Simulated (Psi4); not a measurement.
# C2H6AlN (SMILES CC#[N+][AlH3-]): CAM-B3LYP/6-31G(d) (spherical functions)

Aim: the energy change on altering one bond length of C2H6AlN at CAM-B3LYP/6-31G* (spherical functions), from 2 runs. 

The calculation is run with Psi4 1.11.

2 further runs of the same task are left out: 1 that didn't finish, 1 set aside as unsound or not needed.

### 1 The structure to begin with

C2H6AlN has 10 atoms, charge 0, and is taken as a singlet. As SMILES, `CC#[N+][AlH3-]`. Geometry: relaxed at PBE0-D4/def2-TZVP.

Bond lengths: C1–C2 1.442 Å, C2–N3 1.143 Å, N3–Al4 2.024 Å, C1–H5 1.091 Å, C1–H6 1.091 Å, C1–H7 1.091 Å, Al4–H8 1.600 Å, Al4–H9 1.600 Å, Al4–H10 1.600 Å. Some angles: C1–C2–N3 180.0°, C2–N3–Al4 179.8°, C2–C1–H5 109.6°, C2–C1–H6 109.7°, C2–C1–H7 109.6°, N3–Al4–H8 99.2°, N3–Al4–H9 99.2°, N3–Al4–H10 99.2°, H5–C1–H6 109.3°, H5–C1–H7 109.3°.

### 2 Energy and gradient at CAM-B3LYP/6-31G(d) (spherical functions)

c2h6aln.xyz reads:

```xyz
10
C2H6AlN
C     -0.999500     1.544300    -1.216600
C     -0.344500     0.533500    -0.424400
N      0.175300    -0.267700     0.204000
Al     1.099600    -1.682300     1.317900
H     -1.498900     2.258500    -0.560000
H     -1.738400     1.077100    -1.869700
H     -0.261100     2.069000    -1.825000
H      0.538100    -2.991100     0.588600
H      0.491000    -1.317100     2.752000
H      2.621300    -1.275300     1.036200
```

run.py reads:

```python
import psi4

psi4.set_memory('2200 MB')
psi4.set_num_threads(1)
psi4.core.set_output_file('psi4.out', False)

with open('c2h6aln.xyz') as f:
    atoms = ''.join(f.readlines()[2:])
geom = psi4.geometry('0 1\n' + atoms + 'symmetry c1')

psi4.set_options({
    'basis': '6-31G*',
    'puream': True,
    'e_convergence': 1e-09,
    'd_convergence': 1e-08,
    'scf_type': 'pk',
    'dft_radial_points': 99,
    'dft_spherical_points': 590,
})

e, wfn = psi4.gradient("CAM-B3LYP", molecule=geom, return_wfn=True)
psi4.oeprop(wfn, "MAYER_INDICES", "MULLIKEN_CHARGES", "QUADRUPOLE")
print('gradient / Eh bohr^-1')
print(e.np.round(6))
print(f'energy = {wfn.energy():.10f} Eh')
```

Launch:

```
python run.py
```

psi4.out:

```text
[...]
  Running in c1 symmetry.
[...]
  Nuclear repulsion =  131.584283528494694
[...]
  Multiplicity = 1
[...]
  Nalpha       = 19
  Nbeta        = 19
[...]
    Number of basis functions: 72
[...]
   @RKS iter   1:  -376.72222989830351   -8.69170e-01   7.99269e-03 DIIS/ADIIS
[...]
   @RKS iter  10:  -376.88955689970174   -2.07478e-11   9.64687e-09 DIIS
[...]
  @RKS Final Energy:  -376.88955689970174
   => Energetics <=
    Nuclear Repulsion Energy =            131.5842835284946943
    One-Electron Energy =                -777.7151131846978842
    Two-Electron Energy =                 297.7104004360529075
    DFT Exchange-Correlation Energy =     -28.4691276795514518
    Empirical Dispersion Energy =           0.0000000000000000
    VV10 Nonlocal Energy =                  0.0000000000000000
    Total Energy =                       -376.8895568997017449
[...]
  -Total Gradient:
     Atom            X                  Y                   Z
    ------   -----------------  -----------------  -----------------
       1        0.002785072997    -0.004231735715     0.003398248070
       2        0.001805957679    -0.002780181597     0.002174096972
       3       -0.004162152015     0.006380102383    -0.005018261136
       4       -0.001652022441     0.002512046696    -0.001982889762
       5        0.000687917453    -0.001009984118    -0.000219208283
       6        0.000847416377    -0.000048113975     0.000833354061
       7       -0.000326051240    -0.000849183079     0.000815918528
       8       -0.000186653370    -0.000311055631    -0.000248053494
       9       -0.000208110891     0.000161169768     0.000371284562
      10        0.000409537701     0.000176027633    -0.000123698778
[...]
 Multipole Moments:
 ------------------------------------------------------------------------------------
     Multipole            Electronic (a.u.)      Nuclear  (a.u.)        Total (a.u.)
 ------------------------------------------------------------------------------------
 L = 1.  Multiply by 2.5417464519 to convert [e a0] to [Debye]
 Dipole X            :          0.4352373           -1.9450842           -1.5098469
 Dipole Y            :         -0.6853144            3.0049627            2.3196483
 Dipole Z            :          0.5313757           -2.3539534           -1.8225777
 Magnitude           :                                                    3.3139396
 L = 2.  Multiply by 1.3450342976 to convert [e a0^2] to [Debye ang]
 Quadrupole XX       :       -146.4369710          120.9963490          -25.4406220
 Quadrupole XY       :        154.6954687         -156.7216043           -2.0261356
[...]
```

On the terminal:

```text
gradient / Eh bohr^-1
[[ 2.785e-03 -4.232e-03  3.398e-03]
 [ 1.806e-03 -2.780e-03  2.174e-03]
 [-4.162e-03  6.380e-03 -5.018e-03]
 [-1.652e-03  2.512e-03 -1.983e-03]
 [ 6.880e-04 -1.010e-03 -2.190e-04]
 [ 8.470e-04 -4.800e-05  8.330e-04]
 [-3.260e-04 -8.490e-04  8.160e-04]
 [-1.870e-04 -3.110e-04 -2.480e-04]
 [-2.080e-04  1.610e-04  3.710e-04]
 [ 4.100e-04  1.760e-04 -1.240e-04]]
energy = -376.8895568997 Eh
```

Run time: 18 s. Hardware: 1 thread of Intel Xeon 6975P-C (Granite Rapids), shared host; peak memory 1.3 GiB.

### 3 The distorted shape: the energy at CAM-B3LYP/6-31G(d) (spherical functions)

c2h6aln.xyz reads:

```xyz
10
C2H6AlN
C     -1.110281     1.465580    -1.125322
C     -0.455281     0.454780    -0.333122
N      0.064519    -0.346420     0.295278
Al     0.988819    -1.761020     1.409178
H     -1.609681     2.179780    -0.468722
H     -1.849181     0.998380    -1.778422
H     -0.261100     2.069000    -1.825000
H      0.427319    -3.069820     0.679878
H      0.380219    -1.395820     2.843278
H      2.510519    -1.354020     1.127478
```

calc.py reads:

```python
import psi4

psi4.set_memory(2200000000)
psi4.set_num_threads(1)
psi4.core.set_output_file('run.log', False)

with open('c2h6aln.xyz') as f:
    atoms = ''.join(f.readlines()[2:])
mol = psi4.geometry('0 1\n' + atoms + 'symmetry c1')

psi4.set_options({
    'basis': '6-31G*',
    'puream': True,
    'e_convergence': 1e-09,
    'd_convergence': 1e-08,
    'scf_type': 'pk',
    'dft_radial_points': 99,
    'dft_spherical_points': 590,
})

e, wfn = psi4.energy('cam-b3lyp', return_wfn=True)
psi4.oeprop(wfn, 'LOWDIN_CHARGES', 'WIBERG_LOWDIN_INDICES', 'DIPOLE')
print(f'cam-b3lyp energy: {e:.10f} Eh')
```

Launch:

```
python calc.py
```

run.log:

```text
[...]
  Running in c1 symmetry.
[...]
  Nuclear repulsion =  131.009592753373170
[...]
  Multiplicity = 1
[...]
  Nalpha       = 19
  Nbeta        = 19
[...]
    Number of basis functions: 72
[...]
   @RKS iter   1:  -376.70677573096197   -9.23000e-01   7.95408e-03 ADIIS/DIIS
[...]
   @RKS iter  11:  -376.87718997908968   -1.08002e-12   1.97544e-09 DIIS
[...]
    Orbital Energies [Eh]
    ---------------------
    Doubly Occupied:
       1A    -56.051277     2A    -14.480319     3A    -10.381282
       4A    -10.358162     5A     -4.151177     6A     -2.707200
       7A     -2.701340     8A     -2.701336     9A     -1.067312
      10A     -0.902155    11A     -0.640234    12A     -0.582198
      13A     -0.581278    14A     -0.559668    15A     -0.467719
      16A     -0.461774    17A     -0.406250    18A     -0.310656
      19A     -0.310637
[...]
  @RKS Final Energy:  -376.87718997908968
   => Energetics <=
    Nuclear Repulsion Energy =            131.0095927533731697
    One-Electron Energy =                -776.6197503489215705
    Two-Electron Energy =                 297.1621285561174659
    DFT Exchange-Correlation Energy =     -28.4291609396587965
    Empirical Dispersion Energy =           0.0000000000000000
    VV10 Nonlocal Energy =                  0.0000000000000000
    Total Energy =                       -376.8771899790896782
[...]
 Multipole Moments:
 ------------------------------------------------------------------------------------
     Multipole            Electronic (a.u.)      Nuclear  (a.u.)        Total (a.u.)
 ------------------------------------------------------------------------------------
 L = 1.  Multiply by 2.5417464519 to convert [e a0] to [Debye]
 Dipole X            :          0.3448249           -1.8486092           -1.5037843
 Dipole Y            :         -0.7523335            3.0735170            2.3211835
 Dipole Z            :          0.6086133           -2.4334439           -1.8248306
 Magnitude           :                                                    3.3134977
[...]
```

On the terminal:

```text
cam-b3lyp energy: -376.8771899791 Eh
```

It took 14 s on 1 thread of Intel Xeon 6975P-C (Granite Rapids), shared host; peak memory 1.3 GiB.

### 4 What came out

Level: CAM-B3LYP/6-31G* (spherical functions).

| quantity | value |
| --- | --- |
| first shape: total energy | -376.88956 Eh |
| first shape: dipole moment | 8.42 D |
| first shape: HOMO energy | -8.45 eV |
| first shape: LUMO energy | 0.67 eV |
| first shape: HOMO–LUMO gap | 9.12 eV |
| first shape: largest force on an atom | 0.469 eV/Å |
| distorted shape: total energy | -376.87719 Eh |
| distorted shape: dipole moment | 8.42 D |
| distorted shape: HOMO energy | -8.45 eV |
| distorted shape: LUMO energy | 0.36 eV |
| distorted shape: HOMO–LUMO gap | 8.81 eV |
| energy change with the C1–H7 bond stretched from 1.091 to 1.255 Å | 0.337 eV |

**Reading.** With the C1–H7 bond stretched from 1.091 to 1.255 Å the energy rises by 0.34 eV (32.5 kJ/mol). The first shape isn't relaxed at this level, so the change isn't measured from a minimum. The largest force (first shape) is 0.47 eV/Å: the shape isn't a stationary point for this species at this level.
